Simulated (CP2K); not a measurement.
# SiH2O2F (SMILES O[Si](O)F) at 3 levels

Aim: a comparison of 3 runs (AM1, PM3, GFN2-xTB) of SiH2O2F. 

The calculation is run with CP2K 2026.2.

3 further runs of the same task are left out: 2 that didn't finish, 1 set aside as unsound or not needed. Runs told in other sessions of the task aren't counted.

## (1) The structure to begin with

SiH2O2F has 6 atoms, charge 0, and is taken as a doublet. SMILES: `O[Si](O)F`. The Si2–F4 distance was set to 2.869 Å, away from the relaxed value. At this shape a bond of the SMILES string is far longer than usual.

Bond lengths: O1–Si2 1.630 Å, Si2–O3 1.639 Å, O1–H5 0.959 Å, O3–H6 0.959 Å. Angles: O1–Si2–O3 107.8°, Si2–O1–H5 117.1°, Si2–O3–H6 117.8°. A long bond or contact: Si2–F4 2.869 Å.

## (2) The energy at AM1 (run 1)

Contents of qs.inp:

```
&GLOBAL
 PROJECT qs
 RUN_TYPE ENERGY
 PRINT_LEVEL MEDIUM
&END GLOBAL

&FORCE_EVAL
 METHOD QUICKSTEP
 &DFT
  MULTIPLICITY 2
  UKS T
  &QS
   METHOD AM1
   EPS_DEFAULT 1.0E-10
   &SE
    &COULOMB
     CUTOFF [angstrom] 50
     RC_RANGE [angstrom] 0
    &END COULOMB
    &EXCHANGE
     CUTOFF [angstrom] 50
     RC_RANGE [angstrom] 0
    &END EXCHANGE
   &END SE
  &END QS
  &POISSON
   PERIODIC NONE
   POISSON_SOLVER ANALYTIC
  &END POISSON
  # self-consistent field
  &SCF
   SCF_GUESS ATOMIC
   EPS_SCF 1.0E-06
   MAX_SCF 30
   &OT
    MINIMIZER CG
    PRECONDITIONER FULL_SINGLE_INVERSE
   &END OT
   &OUTER_SCF
    EPS_SCF 1.0E-06
    MAX_SCF 8
   &END OUTER_SCF
  &END SCF
  # extra output
  &PRINT
   &MOMENTS
    PERIODIC F
    REFERENCE COM
    MAX_MOMENT 1
   &END MOMENTS
   &MO_CUBES
    NLUMO 3
    NHOMO -1
    WRITE_CUBE F
   &END MO_CUBES
   &HIRSHFELD OFF
   &END HIRSHFELD
  &END PRINT
 &END DFT
 &SUBSYS
  &CELL
   ABC 18.1 19.7 19.8
   PERIODIC NONE
  &END CELL
  &COORD
   SCALED T
   O    0.44985359   0.56261929   0.49346106
   Si   0.52003039   0.51156345   0.50254187
   O    0.51800829   0.48177157   0.57980955
   F    0.49780365   0.40556345   0.40528641
   H    0.44077624   0.59443655   0.52918833
   H    0.55922376   0.45507614   0.59471359
  &END COORD
 &END SUBSYS
&END FORCE_EVAL
```

Command:

```
$ OMP_NUM_THREADS=1 cp2k.psmp -i qs.inp > qs.out 2>&1
```

Standard output:

```text
CP2K| version string:                                       CP2K version 2026.2
[...]
 GLOBAL| Method name                                                        CP2K
[...]
 GLOBAL| Run type                                                         ENERGY
[...]
                             - Atoms:                                          6
[...]
                             - Spherical basis functions:                     18
[...]
 Number of electrons:                                                         13
[...]
     1 OT CG       0.80E-01    0.0     0.24766768       -41.1707205452 -4.12E+01
[...]
    30 OT CG       0.35E+00    0.0     0.00000059       -45.3976270265 -9.35E-11
  *** SCF run converged in    30 steps ***
  Core-core repulsion energy [eV]:                           1268.36507632566418
  Core Hamiltonian energy [eV]:                             -2087.56924651605595
  Two-electron integral energy [eV]:                         -832.25617000695001
  Electronic energy [eV]:                                   -2503.69733151953096
  Total energy [eV]:                                        -1235.33225519386679
  Atomic reference energy [eV]:                              1231.48775946996625
  Heat of formation [kcal/mol]:                               -88.65618455475210
[...]
 SE_DIPOLE| Moment [Debye]         -2.05675183      -1.72501853      -2.65390181
 SE_DIPOLE| Derivative [a.u.]       0.00000000       0.00000000       0.00000000
 *** WARNING in qs_scf_post_se.F:140 :: Printing of MO cube files not ***
 *** implemented for Semi-Empirical method.                           ***
 ENERGY| Total FORCE_EVAL ( QS ) energy [hartree]            -45.397627026463283
[...]
```

It took 1.1 s on 1 thread of Arm Neoverse V2, shared host.

## (3) A single-point energy at PM3 (run 2)

Contents of job.inp:

```
&FORCE_EVAL
 METHOD QS
 &DFT
  CHARGE 0
  MULTIPLICITY 2
  LSD T
  # Quickstep
  &QS
   METHOD PM3
   EPS_DEFAULT 1.0E-10
   &SE
    &COULOMB
     CUTOFF [angstrom] 50
     RC_RANGE [angstrom] 0
    &END COULOMB
    &EXCHANGE
     CUTOFF [angstrom] 50
     RC_RANGE [angstrom] 0
    &END EXCHANGE
   &END SE
  &END QS
  # cluster boundary conditions
  &POISSON
   PERIODIC NONE
   POISSON_SOLVER ANALYTIC
  &END POISSON
  &SCF
   SCF_GUESS ATOMIC
   EPS_SCF 1.0E-07
   MAX_SCF 40
   &OT ON
    MINIMIZER CG
    PRECONDITIONER FULL_SINGLE_INVERSE
   &END OT
   &OUTER_SCF
    EPS_SCF 1.0E-07
    MAX_SCF 10
   &END OUTER_SCF
  &END SCF
  &PRINT
   &MOMENTS
    PERIODIC F
    REFERENCE COM
    MAX_MOMENT 1
   &END MOMENTS
   &MO_CUBES
    NLUMO 3
    NHOMO -1
    WRITE_CUBE F
   &END MO_CUBES
   &HIRSHFELD OFF
   &END HIRSHFELD
  &END PRINT
 &END DFT
 &SUBSYS
  &CELL
   ABC [angstrom] 18.1 19.7 19.8
   PERIODIC NONE
  &END CELL
  &COORD
   O     -0.708496     1.960100     0.229558
   Si     0.561704     0.954300     0.409358
   O      0.525104     0.367400     1.939258
   F      0.159400    -1.133900    -1.516300
   H     -0.872796     2.586900     0.936958
   H      1.271104    -0.158500     2.234358
  &END COORD
  &TOPOLOGY
   &CENTER_COORDINATES
   &END CENTER_COORDINATES
  &END TOPOLOGY
 &END SUBSYS
&END FORCE_EVAL

&GLOBAL
 PROJECT job
 RUN_TYPE ENERGY
 PRINT_LEVEL MEDIUM
&END GLOBAL
```

Command:

```
$ OMP_NUM_THREADS=1 cp2k.psmp -i job.inp -o job.out
```

Standard output:

```text
CP2K| version string:                                       CP2K version 2026.2
[...]
 GLOBAL| Method name                                                        CP2K
[...]
 GLOBAL| Run type                                                         ENERGY
[...]
                             - Atoms:                                          6
[...]
                             - Spherical basis functions:                     18
[...]
 Number of electrons:                                                         13
[...]
     1 OT CG       0.80E-01    0.0     0.18976133       -37.9993945223 -3.80E+01
[...]
    30 OT CG       0.33E+00    0.0     0.00000007       -41.5397494903 -1.27E-12
  *** SCF run converged in    30 steps ***
  Core-core repulsion energy [eV]:                           1179.51419713700420
  Core Hamiltonian energy [eV]:                             -1913.58035352259071
  Two-electron integral energy [eV]:                         -792.57582459858918
  Electronic energy [eV]:                                   -2309.86826582188542
  Total energy [eV]:                                        -1130.35406868488099
  Atomic reference energy [eV]:                              1125.33997846996590
  Heat of formation [kcal/mol]:                              -115.62767639566333
[...]
 SE_DIPOLE| Moment [Debye]         -1.24323389      -2.45357762      -3.74751958
 SE_DIPOLE| Derivative [a.u.]       0.00000000       0.00000000       0.00000000
 *** WARNING in qs_scf_post_se.F:140 :: Printing of MO cube files not ***
 *** implemented for Semi-Empirical method.                           ***
 ENERGY| Total FORCE_EVAL ( QS ) energy [hartree]            -41.539749490268356
[...]
```

Wall time 1.2 s (1 thread of Arm Neoverse V2, shared host).

## (4) A single-point energy at GFN2-xTB (run 3)

Contents of molecule.inp:

```
&global
  project molecule
  run_type ENERGY
  print_level MEDIUM
&end

&force_eval
  method QUICKSTEP
  &dft
    charge 0
    multiplicity 2
    spin_polarized T
    # Quickstep
    &qs
      method XTB
      eps_default 1.0E-10
      &xtb
        gfn_type TBLITE
        &tblite
          method GFN2
        &end
        check_atomic_charges F
      &end
    &end
    # no periodic images
    &poisson
      periodic NONE
      poisson_solver ANALYTIC
    &end
    &scf
      scf_guess ATOMIC
      eps_scf 1.0E-06
      max_scf 150
      added_mos 4
      &diagonalization
        algorithm STANDARD
      &end
      &mixing
        method DIRECT_P_MIXING
        alpha 0.4
      &end
      &smear ON
        method FERMI_DIRAC
        electronic_temperature [K] 300
        fixed_magnetic_moment 1.0
      &end
    &end
    &print
      &moments
        periodic F
        reference COM
        max_moment 1
      &end
      &mo ON
        energies T
        occupation_numbers T
        ndigits 6
        &each
          qs_scf 0
        &end
        add_last NUMERIC
      &end
      &hirshfeld OFF
      &end
    &end
  &end
  # atoms, cell and kinds
  &subsys
    # box in angstrom
    &cell
      abc [angstrom] 18.1 19.7 19.8
      periodic NONE
    &end
    &coord
      UNIT bohr
      O     -1.3388634     3.7040522     0.4338017
      Si     1.0614667     1.8033656     0.7735745
      O      0.9923027     0.6942854     3.6646665
      F      0.3012223    -2.1427605    -2.8653917
      H     -1.6493454     4.8885325     1.7705940
      H      2.4020384    -0.2995216     4.2223247
    &end
    &topology
      &center_coordinates
      &end
    &end
  &end
&end
```

Command:

```
$ OMP_NUM_THREADS=1 cp2k.psmp -i molecule.inp > molecule.out 2>&1
```

Standard output:

```text
CP2K| version string:                                       CP2K version 2026.2
[...]
 GLOBAL| Method name                                                        CP2K
[...]
 GLOBAL| Run type                                                         ENERGY
[...]
                             - Atoms:                                          6
[...]
                             - Spherical basis functions:                     23
[...]
 Number of electrons:                                                         13
[...]
  *** SCF run converged in    75 steps ***
[...]
  Fermi energy:                                                -0.34060734694220
[...]
 TB_DIPOLE| Moment [Debye]          2.19930508       4.07510790       4.66306296
 TB_DIPOLE| Derivative [a.u.]       0.00000000       0.00000000       0.00000000
[...]
 ENERGY| Total FORCE_EVAL ( QS ) energy [hartree]            -15.608687004717947
[...]
```

Wall time 0.35 s (1 thread of Arm Neoverse V2, shared host).

## (5) All runs side by side

| run | level | SCF convergence threshold | iteration cap | energy (Eh) | dipole moment (D) | heat of formation (kcal/mol) | wall time |
| --- | --- | --- | --- | --- | --- | --- | --- |
| 1 | AM1 | 1e-06 | 30 | -45.397627 | 3.77 | -88.7 | 1.1 s |
| 2 | PM3 | 1e-07 | 40 | -41.539749 | 4.65 | -115.6 | 1.2 s |
| 3 | GFN2-xTB | 1e-06 | 150 | -15.608687 | 6.57 | – | 0.35 s |

## (6) Summary of results

| quantity | value |
| --- | --- |
| run 3: total energy | -15.60869 Eh |
| run 3: dipole moment (from atomic charges alone) | 6.57 D |
| run 3: HOMO energy (highest over α and β) | -10.43 eV |
| run 3: LUMO energy (lowest over α and β) | -10.12 eV |
| run 3: dispersion energy | -5.79 kJ/mol |

The dipole moment (its size) runs from 3.77 D (AM1) to 6.57 D (GFN2-xTB). Some of these are taken from atomic charges alone. Force-field and semi-empirical energies have zeros of their own, so their totals don't compare. All runs together took 2.6 s, the longest 1.2 s.
